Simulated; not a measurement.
# InGaSe: from a guess to a relaxed structure, part 2 of 3

Where does this trial cell of InGaSe go when cell and atoms are let free, and does the end survive a random kick?

DFT PBE, scalar-relativistic, plane waves, PAW. Earlier steps stand in the parts before.

### Step 4. Another rough relaxation

The end of the coarse run is made exact in the group found at a tolerance of 0.06 Å and reduced to its primitive cell.

input.yaml reads:

```yaml
crystal:
  lattice:
    - [5.2052905022, 0.0, 0.0]
    - [-2.6026452511, 4.507913809, 0.0]
    - [0.0, 0.0, 6.344350303]
  atoms:
    - { symbol: In, position: [0.3333333333, 0.6666666667, 0.75] }
    - { symbol: In, position: [0.6666666667, 0.3333333333, 0.25] }
    - { symbol: Ga, position: [0.0, 0.0, 0.0] }
    - { symbol: Ga, position: [0.0, 0.0, 0.5] }
    - { symbol: Se, position: [0.3333333333, 0.6666666667, 0.25] }
    - { symbol: Se, position: [0.6666666667, 0.3333333333, 0.75] }
basis:
  ecutwfc: 420
kpoints:
  mp_grid: { grid: [6, 6, 4] }
hamiltonian:
  xc: pbe
scf:
  occupations: { method: gaussian, width: 0.1 }
  lower_state_search: "off"
output:
  forces: true
  stress: true
  eigenvalues: true
relax:
  adjacent_minimum: "off"
  f_tol: 0.04
  max_steps: 70
  cell: { stress_tol: 0.4 }
```

On the command line:

```bash
$ dft run input.yaml --threads 1 --pin off --max-ram 2560MiB --backend cpu --events-out ev --progress --plain --runs-dir out
```

The program printed, shortened:

```text
[...]
relax step   4: F+E_penalty+E_count = -29700.53050417 eV  Δ(F+E_penalty+E_count) = +9.210e-5 eV  max|allowed force component| = 2.220e-16 eV/Å  Δτ_max = 0.0000 Å  P = -0.058 GPa  Ω = 148.648 Å³  stress off target by 1.65e-1 GPa  SCF on the basis re-selected at this cell (its energy is not [...]
SCF converged after 6 iterations
Free energy (F): -29700.530504 eV
[...]
E sigma→0 (E₀):  -29700.519439 eV
[...]
    - { symbol: In, position: [0.6666666666666666, 0.3333333333333333, 0.24999999999999997] }
    - { symbol: Ga, position: [-1.0583164611426642e-34, -4.4651791658922953e-35, 2.1080982076864265e-37] }
    - { symbol: Ga, position: [-4.21791821995604e-35, -4.376172272220024e-35, 0.49999999999999994] }
    - { symbol: Se, position: [0.3333333333333333, 0.6666666666666666, 0.24999999999999997] }
    - { symbol: Se, position: [0.6666666666666666, 0.3333333333333333, 0.7499999999999999] }
```

It took 22 s on 1 thread of Intel Xeon 6975P-C (Granite Rapids), shared host; peak memory 0.54 GiB.

### Step 5. Final relaxation

The end of the coarse run is made exact in the group found at a tolerance of 0.06 Å and reduced to its primitive cell.

input.yaml reads:

```yaml
crystal:
  lattice:
    - [5.2838794303, 0.0, 0.0]
    - [-2.6419397152, 4.5759738172, 0.0]
    - [0.0, 0.0, 6.1478343874]
  atoms:
    - { symbol: In, position: [0.3333333333, 0.6666666667, 0.75] }
    - { symbol: In, position: [0.6666666667, 0.3333333333, 0.25] }
    - { symbol: Ga, position: [0.0, 0.0, 0.0] }
    - { symbol: Ga, position: [0.0, 0.0, 0.5] }
    - { symbol: Se, position: [0.3333333333, 0.6666666667, 0.25] }
    - { symbol: Se, position: [0.6666666667, 0.3333333333, 0.75] }
basis:
  ecutwfc: 420
kpoints:
  mp_grid: { grid: [12, 12, 6] }
hamiltonian:
  xc: pbe
scf:
  occupations: { method: gaussian, width: 0.1 }
output:
  forces: true
  stress: true
  eigenvalues: true
relax:
  adjacent_minimum: "off"
  f_tol: 0.01
  max_steps: 80
  cell: { stress_tol: 0.05 }
```

On the command line:

```bash
$ dft run input.yaml --threads 1 --pin off --max-ram 2560MiB --backend cpu --events-out ev --progress --plain --runs-dir out
```

The program printed:

```text
Warning: RAYON_NUM_THREADS=1 ignored (pool sized by the plan → 1); use --threads N
[... 10 set-up lines as earlier in the session ...]
Crystal: 6 atoms, lattice volume = 148.648 Å³
Basis set: ecut = 420 eV, 2955 PW (Γ), exchange–correlation on 72×72×90 points (8 copies of the dense FFT grid, shifted against one another)
Bands: 51, of which v1, the nominal top of the filled ones, is band 42 counted from 1 (41 counted from 0)
[... 2 set-up lines as earlier in the session ...]
k-points: 76 of 864
[... 10 set-up lines as earlier in the session ...]
SCF iter   1: F=—  HF=-29700.531392 eV  |F-HF|=—  |Δ(HF+E_count)|=         —  Δρ=2.22e-3  dr2=1.25e-2  ethr=1.77e-3  ⟨swp⟩=6.8  Hψ=14148  notcnv=0  defer=1
preconditioner: auto → Kerker (q_TF=auto, 2.481 Å⁻¹)  [metal: Δε(μ)=0.024 eV  Ē_g=14.012 eV  σ=0.100 eV  W_gap=0.13  n_scr=40 (ndim 8)  ℏωp=24.4 eV  f_vac=0.000  D(μ)=2.41/eV (n_scr^D=8)]
SCF iter   2: F=—  HF=-29700.526561 eV  |F-HF|=—  |Δ(HF+E_count)|=   4.83e-3  Δρ=1.29e-3  dr2=5.35e-3  ethr=1.48e-5  ⟨swp⟩=2.0  Hψ=5283  notcnv=0  defer=1
SCF iter   3: F=—  HF=-29700.525542 eV  |F-HF|=—  |Δ(HF+E_count)|=   1.02e-3  Δρ=6.04e-4  dr2=7.41e-4  ethr=6.37e-6  ⟨swp⟩=2.0  Hψ=5969  notcnv=0  defer=1
SCF iter   4: F=—  HF=-29700.525228 eV  |F-HF|=—  |Δ(HF+E_count)|=   3.14e-4  Δρ=2.61e-4  dr2=1.07e-4  ethr=8.82e-7  ⟨swp⟩=2.0  Hψ=6865  notcnv=0  defer=1
SCF iter   5: F=—  HF=-29700.525207 eV  |F-HF|=—  |Δ(HF+E_count)|=   2.08e-5  Δρ=1.61e-4  dr2=2.77e-5  ethr=1.28e-7  ⟨swp⟩=2.0  Hψ=6112  notcnv=0  defer=1
SCF iter   6: F=—  HF=-29700.525214 eV  |F-HF|=—  |Δ(HF+E_count)|=   7.20e-6  Δρ=6.16e-5  dr2=4.65e-6  ethr=3.30e-8  ⟨swp⟩=2.0  Hψ=6121  notcnv=0  defer=1
SCF iter   7: F=—  HF=-29700.525212 eV  |F-HF|=—  |Δ(HF+E_count)|=   2.11e-6  Δρ=3.26e-5  dr2=1.16e-6  ethr=5.54e-9  ⟨swp⟩=2.0  Hψ=6853  notcnv=0  defer=1
SCF iter   8: F=-29700.525212 eV  HF=-29700.525212 eV  |F-HF|=3.75e-9  |Δ(HF+E_count)|=   3.35e-7  Δρ=8.18e-6  dr2=9.69e-8  ethr=1.19e-10  ⟨swp⟩=7.3  Hψ=18365  notcnv=0
SCF 1 converged in 8 iterations: F = -29700.525212 eV  dr2 = 9.69e-8
relax step   1: F+E_penalty+E_count = -29700.52521198 eV  Δ(F+E_penalty+E_count) = +0.000e0 eV  max|allowed force component| = 1.326e-16 eV/Å  Δτ_max = 0.0000 Å  P = -0.152 GPa  Ω = 148.648 Å³  (8 SCF iters, dr2 threshold 1.00e-7 eV, accepted)
Crystal: 6 atoms, lattice volume = 148.061 Å³
[... 2 set-up lines as earlier in the session ...]
iter 1 solved again at ethr=3.32e-7 eV; its pass at ethr=3.10e-3 eV (dr2=2.79e-4 eV) is discarded
SCF iter   1: F=—  HF=-29700.525931 eV  |F-HF|=—  |Δ(HF+E_count)|=         —  Δρ=2.54e-4  dr2=2.56e-4  ethr=3.32e-7  ⟨swp⟩=2.0  Hψ=16655  notcnv=0
preconditioner: auto → Kerker (q_TF=auto, 2.482 Å⁻¹)  [metal: Δε(μ)=0.016 eV  Ē_g=14.027 eV  σ=0.100 eV  W_gap=0.09  n_scr=40 (ndim 8)  ℏωp=24.4 eV  f_vac=0.000  D(μ)=2.61/eV (n_scr^D=20)]
SCF iter   2: F=—  HF=-29700.525887 eV  |F-HF|=—  |Δ(HF+E_count)|=   4.48e-5  Δρ=1.18e-4  dr2=5.85e-5  ethr=3.05e-7  ⟨swp⟩=1.6  Hψ=4002  notcnv=0
SCF iter   3: F=—  HF=-29700.525881 eV  |F-HF|=—  |Δ(HF+E_count)|=   6.05e-6  Δρ=5.00e-5  dr2=7.48e-6  ethr=6.97e-8  ⟨swp⟩=2.3  Hψ=6852  notcnv=0
SCF iter   4: F=—  HF=-29700.525878 eV  |F-HF|=—  |Δ(HF+E_count)|=   2.23e-6  Δρ=2.58e-5  dr2=9.83e-7  ethr=8.91e-9  ⟨swp⟩=2.6  Hψ=6653  notcnv=0
SCF iter   5: F=—  HF=-29700.525878 eV  |F-HF|=—  |Δ(HF+E_count)|=   3.78e-8  Δρ=8.85e-6  dr2=1.39e-7  ethr=1.17e-9  ⟨swp⟩=2.1  Hψ=5574  notcnv=0
SCF iter   6: F=-29700.525878 eV  HF=-29700.525878 eV  |F-HF|=6.26e-9  |Δ(HF+E_count)|=   9.89e-8  Δρ=4.38e-6  dr2=2.45e-8  ethr=1.59e-10  ⟨swp⟩=4.5  Hψ=14223  notcnv=0
SCF 2 converged in 6 iterations: F = -29700.525878 eV  dr2 = 2.45e-8
relax step   2: F+E_penalty+E_count = -29700.52587814 eV  Δ(F+E_penalty+E_count) = -6.662e-4 eV  max|allowed force component| = 1.110e-16 eV/Å  Δτ_max = 0.0000 Å  P = -0.006 GPa  Ω = 148.061 Å³  energy of the carried Pulay correction = +1.090e-4 eV  (6 SCF iters, dr2 threshold 1.33e-7 eV, accepted)
[... 1 set-up line as earlier in the session ...]
iter 1 solved again at ethr=2.09e-7 eV; its pass at ethr=3.10e-3 eV (dr2=1.76e-4 eV) is discarded
SCF iter   1: F=—  HF=-29700.525756 eV  |F-HF|=—  |Δ(HF+E_count)|=         —  Δρ=7.86e-6  dr2=3.97e-8  ethr=2.09e-7  ⟨swp⟩=2.2  Hψ=21632  notcnv=0
eigensolver tolerance schedule: the retry pair's looser diagonalisation over-reported the residual by 4420.57 of it (diagonalisation noise at 0.43 of the residual, at the tolerance the schedule requests for it); recorded, not acted on — ethr = c·dr2/N_el stays at c = 1.0e-1
preconditioner: auto → Kerker (q_TF=auto, 2.482 Å⁻¹)  [metal: Δε(μ)=0.016 eV  Ē_g=14.025 eV  σ=0.100 eV  W_gap=0.09  n_scr=40 (ndim 8)  ℏωp=24.4 eV  f_vac=0.000  D(μ)=2.59/eV (n_scr^D=20)]
SCF iter   2: F=—  HF=-29700.525770 eV  |F-HF|=—  |Δ(HF+E_count)|=   1.32e-5  Δρ=4.42e-6  dr2=1.60e-8  ethr=4.73e-11  ⟨swp⟩=3.0  Hψ=9304  notcnv=0
SCF iter   3: F=—  HF=-29700.525770 eV  |F-HF|=—  |Δ(HF+E_count)|=   2.46e-9  Δρ=1.51e-6  dr2=3.53e-9  ethr=1.90e-11  ⟨swp⟩=2.0  Hψ=6414  notcnv=0
SCF iter   4: F=—  HF=-29700.525770 eV  |F-HF|=—  |Δ(HF+E_count)|=  7.49e-10  Δρ=6.86e-7  dr2=1.02e-9  ethr=4.21e-12  ⟨swp⟩=2.0  Hψ=7058  notcnv=0
SCF iter   5: F=—  HF=-29700.525770 eV  |F-HF|=—  |Δ(HF+E_count)|=  2.04e-10  Δρ=2.82e-7  dr2=1.51e-10  ethr=1.22e-12  ⟨swp⟩=2.0  Hψ=6317  notcnv=0
SCF iter   6: F=-29700.525770 eV  HF=-29700.525770 eV  |F-HF|=4.37e-11  |Δ(HF+E_count)|=  4.37e-11  Δρ=2.21e-7  dr2=5.94e-11  ethr=1.00e-12  ⟨swp⟩=4.0  Hψ=13057  notcnv=0
SCF 3 converged in 6 iterations: F = -29700.525770 eV  dr2 = 5.94e-11
relax step   3: F+E_penalty+E_count = -29700.52576970 eV  Δ(F+E_penalty+E_count) = +1.084e-4 eV  max|allowed force component| = 2.159e-16 eV/Å  Δτ_max = 0.0000 Å  P = -0.006 GPa  Ω = 148.061 Å³  stress off target by 4.17e-2 GPa  SCF on the basis re-selected at this cell (its energy is not comparable with the rows above)  (6 SCF iters)
basis re-selected at this cell: Δ(F+E_penalty+E_count) = +1.084e-4 eV, ΔP = +0.000 GPa vs the last step (what re-selecting the basis moved, of the pressure what is left beyond the Pulay correction that the steps carried, after the strain that the cell walked since its last selection, with what the two solves' SCF thresholds leave and, on support functions, any second-order correction that the steps lacked; it is no measure of the basis error at this ecutwfc). This SCF's stress stands 4.17e-2 GPa from its target on what of the cell is left free (relax.cell.stress_tol is 5.00e-2 GPa) and its largest allowed force component is 2.16e-16 eV/Å (relax.f_tol is 1.00e-2 eV/Å): within both
SCF converged after 6 iterations
Free energy (F): -29700.525770 eV
Harris-Foulkes:  -29700.525770 eV  (|F-HF|=4.37e-11)
Internal energy: -29700.512811 eV  (E = F + TS)
E sigma→0 (E₀):  -29700.519290 eV
Entropy (-TS):   -0.012959 eV (-2.160 meV/atom)
Fermi energy:    8.856427 eV
--- Per-component energies (eV) ---
  E_band       = -928.356673
  E_kinetic    = 941.997428
  E_local      = -10671.530269  (includes V_loc(G=0)·N_el)
  E_nonlocal   = 383.377809
  E_hartree    = 4944.941058
  E_xc         = -777.787430
  E_vxc        = -509.928132  (∫ρ·V_xc dr)
  E_paw        = -16092.392091  (= ΣΔE_a)
  E_vpaw       = -962.153728  (= ΣTr[D̂ρ^β])
  E_aug_tail   = -0.001344  (compensation charges beyond the density's cutoff)
  E_ewald      = -8429.117972
  E_smearing   = -0.012959  (= −TS)
  E_closure    = 0.000000  (closes the sum)
  Σ components = -29700.525770   (vs F -29700.525770, Δ=0.00e0)
--- Forces (eV/Å), atoms counted from 1 ---
  atom   1  In     0.00000000    -0.00000000     0.00000000
  atom   2  In     0.00000000     0.00000000     0.00000000
  atom   3  Ga     0.00000000    -0.00000000     0.00000000
  atom   4  Ga    -0.00000000    -0.00000000     0.00000000
  atom   5  Se    -0.00000000    -0.00000000     0.00000000
  atom   6  Se     0.00000000     0.00000000     0.00000000
  max |Σ_I F_I| component: 4.63e-17 eV/Å
--- Stress (GPa, compression-positive) ---
       -0.029626      -0.000000       0.000000
       -0.000000      -0.029626       0.000000
        0.000000       0.000000       0.041696
  P = ⅓ Tr σ = -0.0059 GPa (-0.059 kbar)
--- Band table (eV; the first three rows and the last of 76) ---
  k-point 0: bands = ["-39.0165", "-39.0165", "-39.0165", "-39.0165", "-38.9968", "-38.9968", "-38.9967", "-38.9967", "-38.9909", "-38.9909", "-6.3532", "-6.3062", "-6.3062", "-6.2823", "-6.2823", "-6.2804", "-6.2804", "-6.2265", "-6.2265", "-6.1807", "-5.7866", "-5.5948", "-5.5948", "-5.5813", "-5.5813", "-5.5693", "-5.5693", "-5.5683", "-5.5478", "-5.5478", "-4.6200", "-3.5390", "2.2383", "2.9722", "4.4857", "5.4554", "5.4554", "6.1180", "6.1180", "6.6412", "6.9205", "7.4083", "8.5013", "8.5013", "9.2397", "11.1983", "11.1983", "11.2840", "11.2840", "13.9044", "13.9546"]
  k-point 1: bands = ["-39.0165", "-39.0165", "-39.0165", "-39.0165", "-38.9968", "-38.9968", "-38.9967", "-38.9967", "-38.9909", "-38.9909", "-6.3415", "-6.3014", "-6.3014", "-6.2818", "-6.2818", "-6.2807", "-6.2807", "-6.2318", "-6.2318", "-6.1921", "-5.7648", "-5.5975", "-5.5975", "-5.5850", "-5.5850", "-5.5697", "-5.5644", "-5.5644", "-5.5465", "-5.5465", "-4.5732", "-3.6342", "2.2267", "2.7069", "5.0836", "5.5217", "5.5217", "6.0828", "6.1203", "6.1203", "6.9452", "7.7646", "8.4475", "8.4475", "9.9501", "10.1498", "10.1498", "12.4923", "12.4923", "12.6965", "14.2261"]
  k-point 2: bands = ["-39.0165", "-39.0165", "-39.0165", "-39.0165", "-38.9967", "-38.9967", "-38.9967", "-38.9967", "-38.9909", "-38.9909", "-6.3097", "-6.2895", "-6.2895", "-6.2815", "-6.2815", "-6.2790", "-6.2790", "-6.2462", "-6.2462", "-6.2234", "-5.7079", "-5.6002", "-5.6002", "-5.5925", "-5.5925", "-5.5884", "-5.5554", "-5.5554", "-5.5456", "-5.5456", "-4.4229", "-3.8779", "2.2085", "2.3891", "5.6995", "5.6995", "5.7836", "6.0772", "6.0772", "6.1957", "6.4439", "8.4314", "8.4314", "8.5694", "9.2787", "9.2787", "11.2225", "11.2414", "13.7195", "13.8005", "13.8005"]
  k-point 75: bands = ["-39.0165", "-39.0165", "-39.0165", "-39.0165", "-38.9967", "-38.9967", "-38.9967", "-38.9967", "-38.9909", "-38.9909", "-6.2863", "-6.2863", "-6.2797", "-6.2797", "-6.2668", "-6.2668", "-6.2654", "-6.2654", "-6.2639", "-6.2639", "-5.6404", "-5.6404", "-5.5876", "-5.5876", "-5.5856", "-5.5856", "-5.5665", "-5.5665", "-5.5629", "-5.5629", "-3.9250", "-3.9250", "2.2667", "2.2667", "2.3870", "2.3870", "6.9329", "6.9329", "7.1121", "7.1121", "8.3611", "8.3611", "9.4547", "9.4547", "11.3138", "11.3138", "11.3493", "11.3493", "12.5204", "12.5204", "14.2414"]
--- Relaxed structure (2 steps of the walk, 2 accepted, 1 SCFs on fresh bases) ---
  F+E_penalty+E_count = -29700.52576970 eV   max|allowed force component| = 2.159e-16 eV/Å   (the final SCF, on the basis selected at the relaxed cell)
  cell:  # Å, volume = 148.0609 Å³
    - [5.272014585982965, 2.8802696239996628e-11, 0.0]
    - [-2.6360072930164264, 4.565698560568945, 0.0]
    - [0.0, 0.0, 6.151154284779799]
  atoms:
    - { symbol: In, position: [0.33333333333333326, 0.6666666666666666, 0.7499999999999998] }
    - { symbol: In, position: [0.6666666666666665, 0.3333333333333333, 0.24999999999999994] }
    - { symbol: Ga, position: [1.1067363763284488e-35, 2.162848912031909e-35, 0.0] }
    - { symbol: Ga, position: [2.0884493257804856e-35, 3.2150456800446346e-35, 0.4999999999999999] }
    - { symbol: Se, position: [0.33333333333333326, 0.6666666666666666, 0.24999999999999994] }
    - { symbol: Se, position: [0.6666666666666665, 0.3333333333333333, 0.7499999999999998] }
```

Run time: 55 s. Hardware: 1 thread of Intel Xeon 6975P-C (Granite Rapids), shared host; peak memory 0.75 GiB.

The steps of the relaxation:

```csv
step,E - E(step 1) (eV/cell),largest force component (eV/Å),pressure (GPa),volume (Å³)
1,0.0000,0.0000,-0.15,148.65
2,-0.0007,0.0000,-0.01,148.06
3,-0.0006,0.0000,-0.01,148.06
```

Step 1 is the start. Step 3 repeats the geometry before it on a plane-wave basis chosen anew for that cell, so its energy need not be comparable with the rows above.

|  | before | after | change |
| --- | --- | --- | --- |
| a (Å) | 5.284 | 5.272 | -0.2 % |
| b (Å) | 5.284 | 5.272 | -0.2 % |
| c (Å) | 6.148 | 6.151 | +0.1 % |
| volume (Å³/atom) | 24.77 | 24.68 | -0.4 % |
| shortest distance (Å) | 3.051 | 3.044 | -0.2 % |
| space group (0.01 Å) | P6_3/mmc | P6_3/mmc | same |

Forces and stress were held to the start's 24 operations: a distortion of lower symmetry was not tested.

### Step 6. Changed: accuracy high

Changes to input.yaml since step 5:

```diff
@@ -2,5 +2,5 @@
   lattice:
-    - [5.2838794303, 0.0, 0.0]
-    - [-2.6419397152, 4.5759738172, 0.0]
-    - [0.0, 0.0, 6.1478343874]
+    - [5.272014586, 0.0, 0.0]
+    - [-2.636007293, 4.5656985606, 0.0]
+    - [0.0, 0.0, 6.1511542848]
   atoms:
@@ -22,8 +22,4 @@
   forces: true
+  eigenvalues: true
   stress: true
-  eigenvalues: true
-relax:
-  adjacent_minimum: "off"
-  f_tol: 0.01
-  max_steps: 80
-  cell: { stress_tol: 0.05 }
+accuracy: high
```

On the command line:

```bash
$ dft run input.yaml --threads 1 --pin off --max-ram 2560MiB --backend cpu --events-out ev --progress --plain --runs-dir out
```

The program printed, shortened:

```text
Warning: RAYON_NUM_THREADS=1 ignored (pool sized by the plan → 1); use --threads N
[...]
[... 5 set-up lines as earlier in the session ...]
[...]
Crystal: 6 atoms, lattice volume = 148.061 Å³
[...]
  atom   3  Ga    -0.00000000     0.00000000     0.00000000
  atom   4  Ga    -0.00000000     0.00000000    -0.00000000
  atom   5  Se    -0.00000000    -0.00000000     0.00000000
  atom   6  Se     0.00000000     0.00000000     0.00000000
[...]
--- Stress (GPa, compression-positive) ---
       -0.029626       0.000000       0.000000
        0.000000      -0.029626       0.000000
        0.000000       0.000000       0.041696
  P = ⅓ Tr σ = -0.0059 GPa (-0.059 kbar)
--- Band table (eV; the first three rows and the last of 76) ---
[...]
```

It took 21 s on 1 thread of Intel Xeon 6975P-C (Granite Rapids), shared host; peak memory 0.75 GiB.

| run | ending | energy change | pressure (GPa) | gap (eV) | force (eV/Å) | cycles | time |
| --- | --- | --- | --- | --- | --- | --- | --- |
| step 5 | converged | 0 | 0.0 | 0.00 | 0.00 | - | 55 s |
| variant | converged | 0.0 meV/atom | 0.0 | 0.00 | 0.00 | 11 | 21 s |

The changed input (accuracy level) leaves the energy the same to the digits printed.

### Step 7. Kick test: the unmoved cell on a coarse mesh

input.yaml reads:

```yaml
crystal:
  lattice:
    - [5.272014586, 0.0, 0.0]
    - [-2.636007293, 4.5656985606, 0.0]
    - [0.0, 0.0, 12.3023085696]
  atoms:
    - { symbol: In, position: [0.3333333333, 0.6666666667, 0.375] }
    - { symbol: In, position: [0.3333333333, 0.6666666667, 0.875] }
    - { symbol: In, position: [0.6666666667, 0.3333333333, 0.125] }
    - { symbol: In, position: [0.6666666667, 0.3333333333, 0.625] }
    - { symbol: Ga, position: [0.0, 0.0, 0.0] }
    - { symbol: Ga, position: [0.0, 0.0, 0.5] }
    - { symbol: Ga, position: [0.0, 0.0, 0.25] }
    - { symbol: Ga, position: [0.0, 0.0, 0.75] }
    - { symbol: Se, position: [0.3333333333, 0.6666666667, 0.125] }
    - { symbol: Se, position: [0.3333333333, 0.6666666667, 0.625] }
    - { symbol: Se, position: [0.6666666667, 0.3333333333, 0.375] }
    - { symbol: Se, position: [0.6666666667, 0.3333333333, 0.875] }
basis:
  ecutwfc: 420
kpoints:
  mp_grid: { grid: [6, 6, 2] }
hamiltonian:
  xc: pbe
scf:
  occupations: { method: gaussian, width: 0.2 }
  lower_state_search: "off"
output:
  forces: true
  stress: true
  eigenvalues: true
```

On the command line:

```bash
$ dft run input.yaml --threads 1 --pin off --max-ram 2560MiB --backend cpu --events-out ev --progress --plain --runs-dir out
```

The program printed, shortened:

```text
Warning: RAYON_NUM_THREADS=1 ignored (pool sized by the plan → 1); use --threads N
[...]
[... 5 set-up lines as earlier in the session ...]
[...]
Crystal: 12 atoms, lattice volume = 296.122 Å³
[...]
  atom   5  Ga    -0.00000000     0.00000000     0.00000000
  atom   6  Ga    -0.00000000     0.00000000     0.00000000
  atom   7  Ga    -0.00000000     0.00000000     0.00000000
  atom   8  Ga    -0.00000000     0.00000000     0.00000000
[...]
--- Stress (GPa, compression-positive) ---
        0.117124       0.000000       0.000000
        0.000000       0.117124       0.000000
        0.000000       0.000000      -0.149524
  P = ⅓ Tr σ = 0.0282 GPa (0.282 kbar)
--- Band table (eV; the first three rows and the last of 14) ---
[...]
```

Run time: 14 s. Hardware: 1 thread of Intel Xeon 6975P-C (Granite Rapids), shared host; peak memory 0.79 GiB.

The cell holds 12 atoms, 2 times the relaxed one.

(Part 2 of 3 ends here.)
